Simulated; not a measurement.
# PbSe (wurtzite type): Wannier runs under varied settings

Aim: run 3 Wannier inputs for PbSe (wurtzite type) as typed, and read from each log whether it ends well.

Method: plane waves, PAW; the settings change from run to run, as each input shows.

3 further runs of the same task are left out: 3 that didn't finish.

### 1 Starting point

Symmetry: P6_3mc, No. 186, hexagonal system. The conventional cell has a = 5.174 Å, b = 5.174 Å, c = 6.215 Å, α = 90.00°, β = 90.00°, γ = 120.00°. Around Pb (site symmetry 3m) lie 5 Se at 2.99 to 3.14 Å. Around Se (site symmetry 3m) lie 5 Pb at 2.99 to 3.14 Å.

As a file:

```
CELL_PARAMETERS angstrom
5.17414 0.00000 0.00000
-2.58707 4.48094 0.00000
0.00000 0.00000 6.21478
ATOMIC_POSITIONS crystal
Pb 0.33333 0.66667 0.93510
Pb 0.66667 0.33333 0.43510
Se 0.33333 0.66667 0.43990
Se 0.66667 0.33333 0.93990
```

Cell and atoms come from an earlier r2SCAN relaxation. No run includes spin-orbit coupling, which matters for Pb.

### 2 Input 1

input.yaml

```yaml
crystal:
  lattice:
    - [5.1741442664, 0.0, 0.0]
    - [-2.5870721332, 4.4809403775, 0.0]
    - [0.0, 0.0, 6.214775715]
  atoms:
    - { symbol: Pb, position: [0.3333333333, 0.6666666667, -0.0648971074] }
    - { symbol: Pb, position: [0.6666666667, 0.3333333333, 0.4351028926] }
    - { symbol: Se, position: [0.3333333333, 0.6666666667, 0.4398971074] }
    - { symbol: Se, position: [0.6666666667, 0.3333333333, 0.9398971074] }
kpoints:
  mp_grid: { grid: [6, 6, 4] }
  band_path:
    path:
      - [[0.0, 0.0, 0.0], [0.5, 5.999828719754e-17, 1.837115233951e-19], [0.3333333333333, 0.3333333333333, 3.674230467879e-19], [0.0, 0.0, 0.0], [8.350254151735e-47, 1.235861715134e-35, 0.5], [0.5, 6.009372602569e-17, 0.5], [0.3333333333333, 0.3333333333333, 0.5], [8.350254151735e-47, 1.235861715134e-35, 0.5]]
      - [[0.5, 6.009372602569e-17, 0.5], [0.5, 5.999828719754e-17, 1.837115233951e-19]]
      - [[0.3333333333333, 0.3333333333333, 0.5], [0.3333333333333, 0.3333333333333, 3.674230467879e-19]]
    npoints: 10
hamiltonian:
  xc: pbe
scf:
  occupations: { method: fixed }
  n_extra_bands: 8
output:
  forces: false
  stress: false
  eigenvalues: true
  wannier:
    kmesh: [6, 6, 4]
    projections: [{ species: Pb, l: s, shell: 6 }, { species: Se, l: p, shell: 4 }]
    minimise: true
    write_hr: true
    conv_tol: 1.0e-08
    max_iter: 3000
    disentanglement: { window: [-3.76, 19.4], frozen_window: [-0.76, 8.2] }
```

Run with:

```
dft run input.yaml --threads 4 --pin off --max-ram 3686MiB --backend cpu --events-out ev --progress --plain --runs-dir out
```

Output:

```text
Warning: RAYON_NUM_THREADS=4 ignored (pool sized by the plan → 4); use --threads N
scf.n_extra_bands = 8 over 30 filled bands (N_el = 60.0): the run solves 38 bands
Engine: dft, aarch64-unknown-linux-gnu
Pseudopotentials: kind: paw
Pseudopotential: Pb, paw, valence charge 14, recommended cutoff 420 eV (normal), Pb.paw
Pseudopotential: Se, paw, valence charge 16, recommended cutoff 420 eV (normal), Se.paw
Functional definition: PBE
  parameter kappa = 0.804
  parameter beta = 0.06672455060314922
  exchange = pbe_x(kappa = kappa, mu = beta*pi^2/3)
  correlation = pbe_c(beta = beta)
Crystal: 4 atoms, lattice volume = 144.090 Å³
Basis set: ecut = 420 eV, 2835 PW (Γ)
Bands: 38, of which v1, the nominal top of the filled ones, is band 30 counted from 1 (29 counted from 0)
Symmetry: 12 space group operations
Space group: P63mc (ITA 186), of the structure as read, at distance tolerance 5.2e-5 Å
k-points: 21 of 144 (time reversal used)
Non-local potential: Pb, projectors of the file, l = 0: 2, l = 1: 2, l = 2: 2, l = 3: 2
Non-local potential: Se, projectors of the file, l = 0: 2, l = 1: 2, l = 2: 3, l = 3: 1
PAW form: soft (Blöchl's): semilocal exchange-correlation on the pseudo side does not see the compensation charge
PAW one-centre angular grid: Pb, 590 points (default); XC on 64 Gauss nodes
PAW one-centre angular grid: Se, 590 points (default); XC on 64 Gauss nodes
Initial density: superposition of atomic densities (neutral atoms: chi_scale 0, normalization atom), corrected by the library's trained network
Initial wavefunctions: pseudopotential atomic-orbital guess
Functional: x = pbe(κ = 0.804, μ = 0.2195149727645171), c = pbe(β = 0.06672455060314922)
SCF iter   1: F=—  HF=-34752.921914 eV  |F-HF|=—  |Δ(HF+E_count)|=         —  Δρ=1.22e-3  dr2=4.44e-3  ethr=1.77e-3  ⟨swp⟩=4.9  Hψ=2679  notcnv=0  defer=118
preconditioner: auto → Resta (q_TF=auto, 2.358 Å⁻¹)  ε∞=2.7  [insulator: Δε(μ)=1.183 eV  Ē_g=14.972 eV  n_scr=22 (ndim 8)  ℏωp=19.6 eV  f_vac=0.177  ε∞_Penn≈2.7]
SCF iter   2: F=—  HF=-34752.919602 eV  |F-HF|=—  |Δ(HF+E_count)|=   2.31e-3  Δρ=6.36e-4  dr2=9.23e-4  ethr=7.40e-6  ⟨swp⟩=2.4  Hψ=1656  notcnv=0  defer=124
SCF iter   3: F=—  HF=-34752.919974 eV  |F-HF|=—  |Δ(HF+E_count)|=   3.72e-4  Δρ=2.35e-4  dr2=1.99e-4  ethr=1.54e-6  ⟨swp⟩=2.0  Hψ=1430  notcnv=0  defer=124
SCF iter   4: F=—  HF=-34752.920084 eV  |F-HF|=—  |Δ(HF+E_count)|=   1.10e-4  Δρ=1.01e-4  dr2=3.47e-5  ethr=3.31e-7  ⟨swp⟩=2.0  Hψ=966  notcnv=0  defer=98
SCF iter   5: F=—  HF=-34752.920128 eV  |F-HF|=—  |Δ(HF+E_count)|=   4.42e-5  Δρ=3.87e-5  dr2=3.39e-6  ethr=5.79e-8  ⟨swp⟩=2.4  Hψ=1142  notcnv=0  defer=54
SCF iter   6: F=—  HF=-34752.920132 eV  |F-HF|=—  |Δ(HF+E_count)|=   3.45e-6  Δρ=1.39e-5  dr2=3.85e-7  ethr=5.65e-9  ⟨swp⟩=2.1  Hψ=1196  notcnv=0  defer=63
SCF iter   7: F=-34752.920134 eV  HF=-34752.920134 eV  |F-HF|=1.21e-7  |Δ(HF+E_count)|=   2.48e-6  Δρ=2.41e-6  dr2=1.06e-8  ethr=1.67e-10  ⟨swp⟩=10.2  Hψ=3750  notcnv=0
SCF 1 converged in 7 iterations: F = -34752.920134 eV  dr2 = 1.06e-8
NSCF: frozen V_eff on 93 k-points
NSCF: frozen V_eff on 24 k-points
the Wannier pass solved 24 of the 144 points of its mesh, and has the states at the others by symmetry: states obtained by the crystal's operations at points that were solved too leave a residual of 3.71e-13 eV (read by the count's bands and the next), within 6.67e-6 eV
NSCF: frozen V_eff on 24 k-points
the Wannier pass solved 24 of the 144 points of its mesh, and has the states at the others by symmetry: states obtained by the crystal's operations at points that were solved too leave a residual of 4.49e-13 eV (read by the count's bands and the next), within 6.67e-6 eV
NSCF: frozen V_eff on 24 k-points
the Wannier pass solved 24 of the 144 points of its mesh, and has the states at the others by symmetry: states obtained by the crystal's operations at points that were solved too leave a residual of 4.72e-13 eV (read by the count's bands and the next), within 6.67e-6 eV
SCF converged after 7 iterations
Free energy (F): -34752.920134 eV
Harris-Foulkes:  -34752.920134 eV  (|F-HF|=1.21e-7)
Internal energy: -34752.920134 eV  (E = F + TS)
E sigma→0 (E₀):  -34752.920134 eV
Fermi energy:    6.239036 eV
--- Per-component energies (eV) ---
  E_band       = -1006.995355
  E_kinetic    = 810.779009
  E_local      = -8347.829969  (includes V_loc(G=0)·N_el)
  E_nonlocal   = -492.198021
  E_hartree    = 3853.640589
  E_xc         = -650.524962
  E_vxc        = -461.405376  (∫ρ·V_xc dr)
  E_paw        = -24629.072325  (= ΣΔE_a)
  E_vpaw       = -223.616944  (= ΣTr[D̂ρ^β])
  E_aug_tail   = -0.001150  (compensation charges beyond the density's cutoff)
  E_ewald      = -5297.713306
  E_smearing   = -0.000000  (= −TS)
  E_closure    = 0.000000  (closes the sum)
  Σ components = -34752.920134   (vs F -34752.920134, Δ=0.00e0)
--- Band table (eV; the first three rows and the last of 21) ---
  k-point 0: bands = ["-40.7729", "-40.7729", "-40.7728", "-40.7728", "-40.7658", "-40.7658", "-40.7658", "-40.7658", "-40.7657", "-40.7657", "-10.6137", "-10.5368", "-10.5368", "-10.5361", "-10.5361", "-10.5309", "-10.5309", "-10.5189", "-10.4965", "-10.4965", "-6.8236", "-5.6300", "-0.9729", "-0.0602", "1.8844", "3.3377", "3.3377", "4.5440", "4.5440", "4.5499", "7.9910", "7.9910", "9.4384", "9.4384", "10.9320", "11.0121", "12.0407", "12.6232"]
  k-point 1: bands = ["-40.7729", "-40.7729", "-40.7728", "-40.7728", "-40.7658", "-40.7658", "-40.7658", "-40.7658", "-40.7657", "-40.7657", "-10.5940", "-10.5435", "-10.5435", "-10.5400", "-10.5400", "-10.5263", "-10.5188", "-10.5188", "-10.4984", "-10.4984", "-6.6843", "-5.8432", "-1.1159", "-0.4458", "2.8948", "3.5022", "3.5022", "4.3620", "4.3620", "5.2782", "8.0292", "8.0292", "9.0323", "9.0323", "9.0641", "10.7446", "11.2877", "13.3467"]
  k-point 2: bands = ["-40.7728", "-40.7728", "-40.7728", "-40.7728", "-40.7658", "-40.7658", "-40.7657", "-40.7657", "-40.7657", "-40.7657", "-10.5539", "-10.5539", "-10.5448", "-10.5448", "-10.5448", "-10.5448", "-10.5058", "-10.5058", "-10.5058", "-10.5058", "-6.3012", "-6.3012", "-0.9849", "-0.9849", "3.9207", "3.9207", "3.9207", "3.9207", "4.9493", "4.9493", "8.3750", "8.3750", "8.3750", "8.3750", "8.6314", "8.6314", "12.0479", "12.0479"]
  k-point 20: bands = ["-40.7729", "-40.7729", "-40.7729", "-40.7729", "-40.7658", "-40.7658", "-40.7657", "-40.7657", "-40.7657", "-40.7657", "-10.5556", "-10.5556", "-10.5399", "-10.5399", "-10.5305", "-10.5305", "-10.5123", "-10.5123", "-10.5114", "-10.5114", "-5.9139", "-5.9139", "-2.1852", "-2.1852", "2.8599", "2.8599", "5.0460", "5.0460", "6.2390", "6.2390", "7.4014", "7.4014", "8.6016", "8.6016", "10.4822", "10.4822", "12.6367", "12.6367"]
WARN: one of the run's output files is refused, and neither it nor the files that depend on it are written in full: <dir> frozen window holds 9 > num_wann = 8 bands at ik = 0 (ik counts from 0, the k-points of the .win, .mmn and .eig files from 1)
Error: frozen window holds 9 > num_wann = 8 bands at ik = 0 (ik counts from 0, the k-points of the .win, .mmn and .eig files from 1)
```

Wall time 25 s (4 threads of Arm Neoverse V1, shared host); peak memory 0.72 GiB.

Diagnosis: It ended in an error. The frozen window holds more states than there are functions. To mend it, project on all shells that make up the frozen bands, or narrow the frozen window.

### 3 Input 2

input.yaml, as its differences from that of step 2:

```diff
@@ -19,3 +19,3 @@
 hamiltonian:
-  xc: pbe
+  xc: r2scan
 scf:
@@ -34,2 +34,6 @@
     max_iter: 3000
-    disentanglement: { window: [-3.76, 19.4], frozen_window: [-0.76, 8.2] }
+    disentanglement: { window: [-3.94, 19.54], frozen_window: [-0.94, 8.34] }
+  write_density: true
+  write_potential: true
+  elf: true
+  volumetric_format: npy
```

Run with:

```
dft run input.yaml --threads 4 --pin off --max-ram 3686MiB --backend cpu --events-out ev --progress --plain --runs-dir out
```

Output:

```text
Warning: RAYON_NUM_THREADS=4 ignored (pool sized by the plan → 4); use --threads N
scf.n_extra_bands = 8 over 30 filled bands (N_el = 60.0): the run solves 38 bands
[... 2 set-up lines as earlier in the session ...]
Pseudopotential: Pb, paw, valence charge 14, recommended cutoff 500 eV (meta_gga), Pb.paw
Pseudopotential: Se, paw, valence charge 16, recommended cutoff 500 eV (meta_gga), Se.paw
Functional definition: r2SCAN
  parameter k0 = 0.174
  parameter k1 = 0.065
  parameter a1 = 4.9479
  exchange = r2scan_x(k0 = k0, k1 = k1, a1 = a1)
  correlation = r2scan_c
Crystal: 4 atoms, lattice volume = 144.090 Å³
Basis set: ecut = 500 eV, 3659 PW (Γ), exchange–correlation on 160×160×192 points (64 copies of the dense FFT grid, shifted against one another)
Bands: 38, of which v1, the nominal top of the filled ones, is band 30 counted from 1 (29 counted from 0)
[... 2 set-up lines as earlier in the session ...]
k-points: 21 of 144 (time reversal used)
[... 3 set-up lines as earlier in the session ...]
PAW frozen core: Pb, regenerated for the run's functional (the file was generated under x = pbe(κ = 0.804, μ = 0.2195149727645171), c = pbe(β = 0.06672455060314922))
PAW frozen core: Se, regenerated for the run's functional (the file was generated under x = pbe(κ = 0.804, μ = 0.2195149727645171), c = pbe(β = 0.06672455060314922))
PAW one-centre angular grid: Pb, 590 points (default); XC on 160 Gauss nodes
PAW one-centre angular grid: Se, 590 points (default); XC on 160 Gauss nodes
[... 2 set-up lines as earlier in the session ...]
Functional: x = r2scan, c = r2scan; τ floored in thin density (d = 2e-4 eV/Å³)
SCF iter   1: F=—  HF=-34800.194921 eV  |F-HF|=—  |Δ(HF+E_count)|=         —  Δρ=5.71e-3  dr2=6.21e-2  dr2_τ=7.83e-3  ethr=1.77e-3  ⟨swp⟩=5.0  Hψ=2782  notcnv=0  defer=120
preconditioner: auto → Resta (q_TF=auto, 2.358 Å⁻¹)  ε∞=2.6  [insulator: Δε(μ)=1.524 eV  Ē_g=15.713 eV  n_scr=22 (ndim 8)  ℏωp=19.6 eV  f_vac=0.178  ε∞_Penn≈2.6]
SCF iter   2: F=—  HF=-34800.188169 eV  |F-HF|=—  |Δ(HF+E_count)|=   6.75e-3  Δρ=2.15e-3  dr2=7.42e-3  dr2_τ=4.76e-4  ethr=1.03e-4  ⟨swp⟩=3.0  Hψ=1640  notcnv=0  defer=124
SCF iter   3: F=—  HF=-34800.187972 eV  |F-HF|=—  |Δ(HF+E_count)|=   1.98e-4  Δρ=6.76e-4  dr2=7.86e-4  dr2_τ=1.96e-5  ethr=1.24e-5  ⟨swp⟩=2.2  Hψ=1218  notcnv=0  defer=124
SCF iter   4: F=—  HF=-34800.188196 eV  |F-HF|=—  |Δ(HF+E_count)|=   2.25e-4  Δρ=2.73e-4  dr2=7.52e-5  dr2_τ=2.77e-6  ethr=1.31e-6  ⟨swp⟩=2.0  Hψ=996  notcnv=0  defer=124
SCF iter   5: F=—  HF=-34800.188317 eV  |F-HF|=—  |Δ(HF+E_count)|=   1.20e-4  Δρ=4.77e-5  dr2=3.64e-6  dr2_τ=1.05e-7  ethr=1.25e-7  ⟨swp⟩=3.0  Hψ=1369  notcnv=0  defer=63
SCF iter   6: F=—  HF=-34800.188319 eV  |F-HF|=—  |Δ(HF+E_count)|=   2.75e-6  Δρ=1.00e-5  dr2=2.18e-7  dr2_τ=8.88e-9  ethr=6.06e-9  ⟨swp⟩=2.0  Hψ=964  notcnv=0  defer=67
SCF iter   7: F=-34800.188320 eV  HF=-34800.188320 eV  |F-HF|=1.66e-8  |Δ(HF+E_count)|=   3.64e-7  Δρ=3.82e-6  dr2=2.17e-8  dr2_τ=3.59e-10  ethr=1.67e-10  ⟨swp⟩=9.9  Hψ=3271  notcnv=0
SCF 1 converged in 7 iterations: F = -34800.188320 eV  dr2 = 2.17e-8
NSCF: frozen V_eff on 93 k-points
NSCF: frozen V_eff on 24 k-points
the Wannier pass solved 24 of the 144 points of its mesh, and has the states at the others by symmetry: states obtained by the crystal's operations at points that were solved too leave a residual of 2.35e-13 eV (read by the count's bands and the next), within 6.67e-6 eV
NSCF: frozen V_eff on 24 k-points
the Wannier pass solved 24 of the 144 points of its mesh, and has the states at the others by symmetry: states obtained by the crystal's operations at points that were solved too leave a residual of 2.77e-13 eV (read by the count's bands and the next), within 6.67e-6 eV
NSCF: frozen V_eff on 24 k-points
the Wannier pass solved 24 of the 144 points of its mesh, and has the states at the others by symmetry: states obtained by the crystal's operations at points that were solved too leave a residual of 3.95e-13 eV (read by the count's bands and the next), within 6.67e-6 eV
SCF converged after 7 iterations
Free energy (F): -34800.188320 eV
Harris-Foulkes:  -34800.188320 eV  (|F-HF|=1.66e-8)
Internal energy: -34800.188320 eV  (E = F + TS)
E sigma→0 (E₀):  -34800.188320 eV
Fermi energy:    6.058213 eV
--- Per-component energies (eV) ---
  E_band       = -1050.763241
  E_kinetic    = 809.873626
  E_local      = -8353.905341  (includes V_loc(G=0)·N_el)
  E_nonlocal   = -489.746349
  E_hartree    = 3858.734535
  E_xc         = -613.723186
  E_vxc        = -502.301508  (∫ρ·V_xc dr)
  E_paw        = -24712.109390  (= ΣΔE_a)
  E_vpaw       = -263.931912  (= ΣTr[D̂ρ^β])
  E_aug_tail   = -0.000372  (compensation charges beyond the density's cutoff)
  E_vtau       = 31.783782  (kinetic-family band-sum trace: ∫τ·v_τ [+ j·A + Jᵃ·Aᵃ] dr)
  E_ewald      = -5297.713306
  E_core_change = -1.598536  (= ΣΔE_core)
  E_smearing   = -0.000000  (= −TS)
  E_closure    = -0.000000  (closes the sum)
  Σ components = -34800.188320   (vs F -34800.188320, Δ=0.00e0)
--- Band table (eV; the first three rows and the last of 21) ---
  k-point 0: bands = ["-41.7561", "-41.7561", "-41.7561", "-41.7561", "-41.7467", "-41.7466", "-41.7462", "-41.7462", "-41.7461", "-41.7461", "-11.4538", "-11.3684", "-11.3684", "-11.3679", "-11.3679", "-11.3638", "-11.3638", "-11.3493", "-11.3298", "-11.3298", "-7.5298", "-6.2747", "-1.3075", "-0.2882", "1.5621", "3.0326", "3.0326", "4.2334", "4.2334", "4.2480", "8.0205", "8.0205", "9.5168", "9.5168", "10.7710", "11.1819", "12.2078", "12.9267"]
  k-point 1: bands = ["-41.7561", "-41.7561", "-41.7561", "-41.7561", "-41.7467", "-41.7466", "-41.7462", "-41.7462", "-41.7461", "-41.7461", "-11.4322", "-11.3757", "-11.3757", "-11.3718", "-11.3718", "-11.3575", "-11.3513", "-11.3513", "-11.3314", "-11.3314", "-7.3843", "-6.5004", "-1.4586", "-0.7190", "2.6178", "3.1984", "3.1984", "4.0545", "4.0545", "5.0166", "8.0595", "8.0595", "9.0928", "9.0928", "9.1738", "10.8785", "11.1471", "13.3162"]
  k-point 2: bands = ["-41.7561", "-41.7561", "-41.7561", "-41.7561", "-41.7466", "-41.7466", "-41.7462", "-41.7462", "-41.7462", "-41.7462", "-11.3882", "-11.3882", "-11.3769", "-11.3769", "-11.3769", "-11.3769", "-11.3384", "-11.3384", "-11.3384", "-11.3384", "-6.9827", "-6.9827", "-1.3105", "-1.3105", "3.6175", "3.6175", "3.6175", "3.6175", "4.7216", "4.7216", "8.4126", "8.4126", "8.4126", "8.4126", "8.7198", "8.7198", "11.9286", "11.9286"]
  k-point 20: bands = ["-41.7561", "-41.7561", "-41.7561", "-41.7561", "-41.7466", "-41.7466", "-41.7462", "-41.7462", "-41.7462", "-41.7462", "-11.3891", "-11.3891", "-11.3724", "-11.3724", "-11.3618", "-11.3618", "-11.3449", "-11.3449", "-11.3443", "-11.3443", "-6.5787", "-6.5787", "-2.6029", "-2.6029", "2.5307", "2.5307", "4.7507", "4.7507", "6.0582", "6.0582", "7.5381", "7.5381", "8.6710", "8.6710", "10.4891", "10.4891", "12.7488", "12.7488"]
WARN: one of the run's output files is refused, and neither it nor the files that depend on it are written in full: <dir> frozen window holds 9 > num_wann = 8 bands at ik = 0 (ik counts from 0, the k-points of the .win, .mmn and .eig files from 1)
Error: frozen window holds 9 > num_wann = 8 bands at ik = 0 (ik counts from 0, the k-points of the .win, .mmn and .eig files from 1)
```

Wall time 37 s (4 threads of Arm Neoverse V1, shared host); peak memory 1.1 GiB.

Diagnosis: It ended in an error. The frozen window holds more states than there are functions. Fix: project on all shells that make up the frozen bands, or narrow the frozen window.

### 4 Input 3

input.yaml, as its differences from that of step 3:

```diff
@@ -19,6 +19,6 @@
 hamiltonian:
-  xc: r2scan
+  xc: pbe
 scf:
   occupations: { method: fixed }
-  n_extra_bands: 8
+  n_extra_bands: 16
 output:
@@ -29,3 +29,7 @@
     kmesh: [6, 6, 4]
-    projections: [{ species: Pb, l: s, shell: 6 }, { species: Se, l: p, shell: 4 }]
+    projections:
+      - { species: Se, l: s, shell: 4 }
+      - { species: Se, l: p, shell: 4 }
+      - { species: Pb, l: s, shell: 6 }
+      - { species: Pb, l: p, shell: 6 }
     minimise: true
@@ -33,7 +37,3 @@
     conv_tol: 1.0e-08
-    max_iter: 3000
-    disentanglement: { window: [-3.94, 19.54], frozen_window: [-0.94, 8.34] }
-  write_density: true
-  write_potential: true
-  elf: true
-  volumetric_format: npy
+    max_iter: 1000
+    disentanglement: { window: [-1.76, 11.4], frozen_window: [-5.76, 15.4] }
```

Run with:

```
dft run input.yaml --threads 4 --pin off --max-ram 3686MiB --backend cpu --events-out ev --progress --plain --runs-dir out
```

Output:

```text
Error: invalid value for `output.wannier.disentanglement.frozen_window`: [-5.76, 15.4] eV must nest inside the outer window [-1.76, 11.4] eV
```

Wall time 0.06 s (4 threads of Arm Neoverse V1, shared host); peak memory 0.081 GiB.

What is wrong: Refused before any calculation. The frozen window reaches beyond the outer window. Cure: keep the frozen window inside the outer one.

### 5 Summary

```tsv
input	settings	ended	fault	time
1	PBE, 8 functions, 6×6×4, window -3.76 to 19.4 eV, frozen -0.76 to 8.2 eV	stopped by an error	the frozen window holds more states than there are functions	25 s
2	r2SCAN, 8 functions, 6×6×4, window -3.94 to 19.54 eV, frozen -0.94 to 8.34 eV	stopped by an error	the frozen window holds more states than there are functions	37 s
3	PBE, 16 functions, 6×6×4, window -1.76 to 11.4 eV, frozen -5.76 to 15.4 eV	refused	the frozen window reaches beyond the outer window	0.06 s
```

**Reading.** 2 stopped by an error, 1 refused. No run passed without a fault or warning, so no result is quoted.
